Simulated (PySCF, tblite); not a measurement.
# CuAs₂H₄NF₁₂, a cluster of ions: infrared bands, interaction energy and NMR shifts

Wanted: the infrared bands, interaction energy and NMR shifts for `[NH4+]` with 2 × `F[As-](F)(F)(F)(F)F` with `[Cu+]`.

Programs: tblite 0.8.0 and PySCF 2.14.0. All values are calculated, for the isolated system unless a continuum is named. Atoms count from 0, parts from 1.

## (1) The system as given

20 atoms, charge 0, multiplicity 1; geometry: rigid parts in contact. Parts: 1 = atoms 0–4, `[NH4+]`, charge 1; 2 = atoms 5–11, `F[As-](F)(F)(F)(F)F`, charge -1; 3 = atom 12, `[Cu+]`, charge 1; 4 = atoms 13–19, `F[As-](F)(F)(F)(F)F`, charge -1.

## (2) Search for minima with GFN2-xTB

Job settings and geometry (Å):

```
{"job": {"kind": "dock", "xc": "GFN2-xTB", "basis": "xTB"}, "charge": 0, "multiplicity": 1, "parts": [{"atoms": "0-4", "charge": 1, "multiplicity": 1}, {"atoms": "5-11", "charge": -1, "multiplicity": 1}, {"atoms": "12-12", "charge": 1, "multiplicity": 1}, {"atoms": "13-19", "charge": -1, "multiplicity": 1}]}
N     -0.097169    -0.158194     0.045606
H      0.568130    -0.098153    -0.732382
H     -0.717437     0.683958     0.079486
H      0.365505    -0.182692     0.964975
H     -0.708032    -0.976824    -0.022425
F     -3.098014     0.908703     2.311879
As    -2.027879     2.249683     2.347641
F     -2.271633     2.888859     3.937299
F     -0.635190     3.424541     2.241830
F     -3.243113     3.327362     1.806372
F     -0.633476     0.991661     2.407335
F     -1.666518     2.009855     0.534125
Cu    -0.034180     2.454232     4.022453
F      0.798310     0.938439     4.898823
As    -0.437952    -0.528648     5.227773
F     -1.692136     0.628191     4.585419
F     -1.543364    -1.779990     5.609601
F     -0.670152     0.168343     6.797965
F     -0.317759    -1.151891     3.572711
F      0.961925    -1.445265     5.628302
```

With the program's defaults for keys left out, this is: GFN2-xTB search for minima from random contacts, gas phase.

On the command line:

```
$ OMP_NUM_THREADS=1 python cluster_run.py task.json out
```

The driver reads the jobs from task.json and runs them one after another.

**Question.** The jobs that follow are: GFN2-xTB harmonic vibrations, gas phase; PBE0-D3(BJ)/def2-SVP interaction energy, counterpoise and uncorrected, gas phase; GIAO PBE0/pcSseg-1 NMR shielding, non-relativistic, gas phase; TPSSh-D3(BJ)/def2-SVP interaction energy, counterpoise and uncorrected, gas phase; GIAO wB97X-D/pcSseg-0 NMR shielding, non-relativistic, gas phase. Predict: binding energy (GFN2-xTB); strongest single infrared mode (GFN2-xTB); interaction energy, counterpoise (PBE0-D3(BJ)/def2-SVP); superposition error; binding energy (with deformation); ΔG of binding, 298 K, 1 atm (xTB thermal terms); 1H shifts against TMS (PBE0/pcSseg-1); 15N shifts against NH3 (PBE0/pcSseg-1); 19F shifts against CFCl3 (PBE0/pcSseg-1); 75As shifts against AsH3 (PBE0/pcSseg-1); shieldings of Cu (PBE0/pcSseg-1); largest proton shift on binding. Thermal terms come from harmonic xTB runs on each species.

**Answer**, as computed:

| quantity | value |
| --- | --- |
| binding energy (GFN2-xTB) | -287.0 kcal/mol (rough: tight binding is poor for bare ions) |
| strongest single infrared mode (GFN2-xTB) | 1374 cm⁻¹ |
| interaction energy, counterpoise (PBE0-D3(BJ)/def2-SVP) | -268.4 kcal/mol |
| superposition error | 28.98 kcal/mol |
| binding energy (with deformation) | -249.2 kcal/mol |
| ΔG of binding, 298 K, 1 atm (xTB thermal terms) | -218.9 kcal/mol |
| 1H shifts against TMS (PBE0/pcSseg-1) | 6.97, 6.95, 6.77, 4.01 ppm |
| 15N shifts against NH3 (PBE0/pcSseg-1) | 47.9 ppm |
| 19F shifts against CFCl3 (PBE0/pcSseg-1) | -15.9, -15.9, -17.9, -25.3, -28.8, -53.3, -54.5, -55.3, -73.4, -86.7 ppm |
| 75As shifts against AsH3 (PBE0/pcSseg-1) | 621, 620 ppm |
| shieldings of Cu (PBE0/pcSseg-1) | Cu12 1552.8 ppm |
| largest proton shift on binding | H4, -1.58 ppm |
| range of the interaction energy over the runs | -272.6 to -268.4 kcal/mol |
| range of the shift of F13 | -58.4 to -15.9 ppm |

**Reading.** On relaxing, metal atoms bound new neighbours (F7–Cu12, Cu12–F17). In the structure taken on (xTB geometry), the leading contact, judged by the atoms' radii, is Cu12···F17 (bond, 1.93 Å). Further contacts: F7···Cu12 (bond, 2.02 Å), Cu12···F10 (coordination, 2.16 Å). No mode is imaginary at GFN2-xTB; the softest lies at 42 cm⁻¹. Parts of like charge repel, so the total sums attraction and repulsion: the pairs give 1–2 -106.3, 1–3 +95.2, 1–4 -103.9, 2–3 -133.2, 2–4 +74.7, 3–4 -133.5 kcal/mol. The dispersion term treats the cations as neutral atoms, so it is too large for them. With harmonic xTB thermal terms the free energy of binding in the gas phase is about -218.9 kcal/mol; soft modes make that rough. The geometry is that of tight binding, not a minimum at this level, so the binding values are rough. On binding (GIAO PBE0/pcSseg-1 NMR shielding, non-relativistic, gas phase), H4 moves most among the protons, 1.58 ppm upfield. The interaction energy runs from -272.6 (TPSSh-D3(BJ)/def2-SVP) to -268.4 kcal/mol (PBE0-D3(BJ)/def2-SVP). Tight-binding geometries are rough for metal atoms; that holds for every run here that uses one unrelaxed. Spin-orbit coupling is left out, which matters for shieldings and couplings at and beside the heavy atoms.

Run times (inputs of 20 atoms; wall time), on one thread of Intel Xeon 6975P-C, for example: wB97X-D/pcSseg-0 NMR shielding in PySCF, 87 s; PBE0/pcSseg-1 NMR shielding in PySCF, 2.9 min. The hosts were shared with other jobs.
